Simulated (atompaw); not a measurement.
**Pseudopotential generation for selenium: PAW (atompaw), PBE**

Task: generate the file, and judge it by its logarithmic derivatives, its ghosts and its cutoff.

Program: atompaw 4.2.0.5. Reference atom: PBE, scalar-relativistic, spherical and spin-unpolarised. All values are calculated.

## 1. Settings

The settings as typed:

| Quantity | Value |
| --- | --- |
| element | selenium (Se, Z = 34) |
| type | PAW |
| frozen core | [Ar] 3d10 |
| valence charge | 6 |
| reference configuration | 4s2 4p2.5 (charge +1.5) |
| partial waves | 4s (bound): rc 1.70 bohr; 4s channel at 1.5 Ry: rc 1.70 bohr; 4p (bound): rc 1.70 bohr; 4p channel at 3.15 Ry: rc 1.70 bohr; 4d channel at -0.15 Ry: rc 1.70 bohr; 4d channel at 0.7 Ry: rc 1.35 bohr |
| local potential | bessel scheme, radius 1.15 bohr |
| core correction | smooth core density matched at 1.60 bohr |
| augmentation charge | besselshape compensation charge, radius 1.40 bohr; PAW radius 1.70 bohr; waves and projectors: custom rrkj gramschmidtortho |

## 2. Generation

Se.input reads:

```
Se 34
GGA-PBE scalarrelativistic loggrid 1500 logderivrange -4 5 226
4 4 3 0 0 0
4 1 2.5
0 0 0
c
c
c
v
c
c
v
c
2
1.70 1.40 1.15 1.60
y
1.5
n
y
3.15
n
y
-0.15
y
0.7
n
custom rrkj gramschmidtortho besselshape
bessel
1.70
1.70
1.70
1.70
1.70
1.35
PWSCFOUT
UPFDX 0.0125d0 UPFXMIN -7.d0 UPFZMESH 34.d0
END
```

Command:

```sh
atompaw < Se.input > Se.log
```

What the program wrote to the file Se (summary file):

```text
 Completed calculations for Se (AE)

 Exchange-correlation type: GGA, Perdew-Burke-Ernzerhof

 Radial integration grid is logarithmic 
 r0 =   2.4881001E-04 h =   8.4595402E-03   n =      1500 rmax =   8.0000000E+01

 Scalar relativistic calculation

 AEatom converged in  31 iterations
   nz     =  34.00
   delta  =       7.486156287037E-16

 All Electron Orbital energies:         
  n  l      occupancy      energy
  1  0      2.0000000E+00 -9.2033681E+02
  2  0      2.0000000E+00 -1.1934136E+02
  3  0      2.0000000E+00 -1.6900571E+01
  4  0      2.0000000E+00 -2.3606628E+00
  2  1      6.0000000E+00 -1.0511458E+02
  3  1      6.0000000E+00 -1.2451211E+01
  4  1      2.5000000E+00 -1.4927468E+00
  3  2      1.0000000E+01 -5.1096225E+00

 Total energy
   Total                    :    -4858.47456443715146

 ---
 Completed calculations for Se (SC)

 Exchange-correlation type: GGA, Perdew-Burke-Ernzerhof

 Radial integration grid is logarithmic 
 r0 =   2.4881001E-04 h =   8.4595402E-03   n =      1500 rmax =   8.0000000E+01

 Scalar relativistic calculation

 SCatom converged in   4 iterations
   nz     =  34.00
   delta  =       2.413200166162E-17

 Valence Electron Orbital energies:         
  n  l      occupancy      energy
   4  0      2.0000000E+00 -2.3606628E+00
   4  1      2.5000000E+00 -1.4927468E+00

 Total energy
   Total                    :    -4858.47456444627369
   Valence                  :     -187.65230744435402

 PAW parameters: 
       lmax =            2
         rc =    1.7036839427216655     
        irc =         1045
   rc_shape =    1.4024099349523185     
    rc_vloc =    1.1544044776067766     
    rc_core =    1.6057119502529009     
   Vloc: truncated form - Vps(r)=A.sin(qr)/r for r<rc
   Projector type: RRKJ pseudization + Gram-Schmidt ortho.
   Bessel compensation charge shape zeroed at   1.4024E+00

 Number of basis functions     6
 No.   n  nodes  l      Energy         Cp coeff         Occ
  1    4    3    0   -0.2360663E+01  0.1000000E+01  0.2000000E+01
  2  999    4    0    0.1500000E+01  0.3407421E-01  0.0000000E+00
  3    4    2    1   -0.1492747E+01  0.1000000E+01  0.2500000E+01
  4  999    3    1    0.3150000E+01  0.7393287E-01  0.0000000E+00
  5  999    1    2   -0.1500000E+00  0.1000000E+01  0.0000000E+00
  6  999    2    2    0.7000000E+00 -0.1169852E+00  0.0000000E+00

 Eigenvalues of overlap operator (in the basis of projectors):
    1        2.80934617E-03
    2        1.12770214E-02
    3        9.67004808E-01
    4        2.70613541E+00
    5        2.84082014E+00
    6        6.52916547E+01

 Orbital leakage outside PAW augmentation regions
   orb  is_core?  %out_of_sphere
   1 0    T           0.00
   2 0    T           0.00
   3 0    T           0.03
   4 0    F          46.33
   2 1    T           0.00
   3 1    T           0.08
   4 1    F          64.33
   3 2    T           0.78

 Summary of PAW energies
   Total valence energy     :   -187.65233875409157
   Smooth energy            :     37.10112795600765
   One center               :   -224.75346671009922
   Smooth kinetic           :      5.64448483830680
   Vloc energy              :      1.07663874599046
   Smooth exch-corr         :     -5.58569167107086
   One-center xc            :   -169.09627457244326

  Detected negative values for pseudo core + nhat
    which may cause trouble 
  Please try reducing rc_core and or adjusting compensation charge shape
```

Run time: 4.1 s. Hardware: 1 thread of Intel Xeon Platinum 8488C, shared host.

All-electron and pseudo partial waves u(r) = r·R(r), from the program's wave files:

```csv
r (bohr),4s AE,4s PS
0.065,0.0515,0.0644
0.131,0.2622,0.1295
0.196,0.1318,0.1928
0.262,-0.1128,0.2559
0.327,-0.3088,0.3166
0.392,-0.4088,0.3755
0.458,-0.4147,0.4330
0.523,-0.3492,0.4873
0.588,-0.2381,0.5388
0.654,-0.1005,0.5880
0.719,0.0435,0.6333
0.785,0.1871,0.6756
0.850,0.3192,0.7137
0.915,0.4378,0.7479
0.981,0.5425,0.7785
1.046,0.6295,0.8046
1.112,0.7018,0.8268
1.177,0.7582,0.8444
1.242,0.8010,0.8577
1.308,0.8320,0.8667
1.373,0.8515,0.8712
1.438,0.8615,0.8714
1.504,0.8631,0.8672
1.569,0.8575,0.8587
1.635,0.8457,0.8459
1.700,0.8290,0.8290
```

## 3. Does it scatter like the atom?

Taken from the files of the generation run. The phase is arctan(r·u′/u) with u = r·R, unwrapped, with energies in Ry. A pole is an energy at which the radial function vanishes at the test radius. The pseudo phase is shifted by a multiple of π to meet the all-electron one at the reference energy. Levels narrower than the energy grid can be missing from the poles. The last column is the largest difference on the grid between −1 and +1 Ry.

```tsv
channel	radius (bohr)	reference (Ry)	poles AE	poles PS	window around the reference with phases within 0.05 rad (Ry)	largest difference near zero (rad)
s	1.70	-2.36	1.84	1.84	the whole range	0.000
p	1.70	-1.49	3.75	3.75	the whole range	0.000
d	1.70	-0.15	none	none	the whole range	0.001
```

Phases (rad) along the scan:

```
E (Ry)    d AE    d PS    p AE    p PS
 -4.00   1.320   1.280   1.103   1.102
 -3.52   1.286   1.260   1.033   1.032
 -3.04   1.253   1.237   0.934   0.933
 -2.56   1.219   1.208   0.782   0.782
 -2.08   1.179   1.172   0.538   0.538
 -1.60   1.129   1.125   0.148   0.148
 -1.12   1.064   1.062  -0.347  -0.347
 -0.64   0.974   0.974  -0.763  -0.764
 -0.16   0.843   0.843  -1.030  -1.031
  0.32   0.640   0.640  -1.195  -1.196
  0.80   0.319   0.319  -1.303  -1.304
  1.28  -0.131  -0.127  -1.378  -1.379
  1.76  -0.579  -0.567  -1.434  -1.434
  2.24  -0.898  -0.879  -1.477  -1.477
  2.72  -1.100  -1.077  -1.512  -1.512
  3.20  -1.230  -1.204  -1.542  -1.542
  3.68  -1.320  -1.291  -1.567  -1.567
  4.16  -1.385  -1.353  -1.590  -1.590
  4.64  -1.434  -1.399  -1.611  -1.612
```

## 4. Cutoff and ghost test in a Bessel basis

A separate test, outside the generator: the pseudo-atom's Hamiltonian at the reference potential is diagonalised in spherical Bessel functions j_l(qr) that vanish at 20 bohr, with q² up to the cutoff.

All-electron valence levels (Ry): 4s -2.3607, 4p -1.4927. The lowest levels of each channel (Ry) by cutoff; the last column sums, over occupied levels, occupation times the distance from the level at 400 Ry. A positive value at high cutoff is not a bound level.

| cutoff (Ry) | s #1 | p #1 | d #1 | f #1 | Σ f·Δε (mRy) |
| --- | --- | --- | --- | --- | --- |
| 8 | -2.3581 | -1.4829 | -0.5044 | -0.1582 | 30.1 |
| 12 | -2.3601 | -1.4918 | -0.5065 | -0.1583 | 3.8 |
| 15 | -2.3604 | -1.4924 | -0.5066 | -0.1584 | 1.9 |
| 21 | -2.3605 | -1.4925 | -0.5066 | -0.1584 | 1.3 |
| 25 | -2.3606 | -1.4926 | -0.5066 | -0.1584 | 0.8 |
| 35 | -2.3607 | -1.4928 | -0.5066 | -0.1584 | 0.2 |
| 400 | -2.3607 | -1.4928 | -0.5066 | -0.1584 | 0.0 |

The sum stays within 10 mRy from 12 Ry and within 1 mRy from 25 Ry. The sum leaves out empty levels, which can need more. Ghost test: no level below the all-electron spectrum of its channel (s, p, d, f tested).

## 5. What came out

| quantity | value |
| --- | --- |
| cutoffs for 10 and 1 mRy, occupied levels | 12 Ry and 25 Ry |
| bound ghosts | none found |
| largest phase difference near zero energy, channels read | 0.001 rad |
| lowest eigenvalue of the overlap (Bessel basis) | 0.431 (s) |
| share of valence orbitals outside the PAW sphere | 4s 46 %, 4p 64 % |
| UPF file | not written |

The potential is soft on the atom at that tolerance: the looser tolerance needs 12 Ry. The slowest occupied level is 4p: taken alone it needs 15 Ry to come within 1 mRy, against 12 Ry for 4s. No bound ghost shows below the valence levels. Near zero energy the phases of the channels with partial waves agree within 0.001 rad. The pseudo core plus compensation charge is negative at some radii, so no UPF file was written. These are tests on the free atom; a crystal test is still owed.
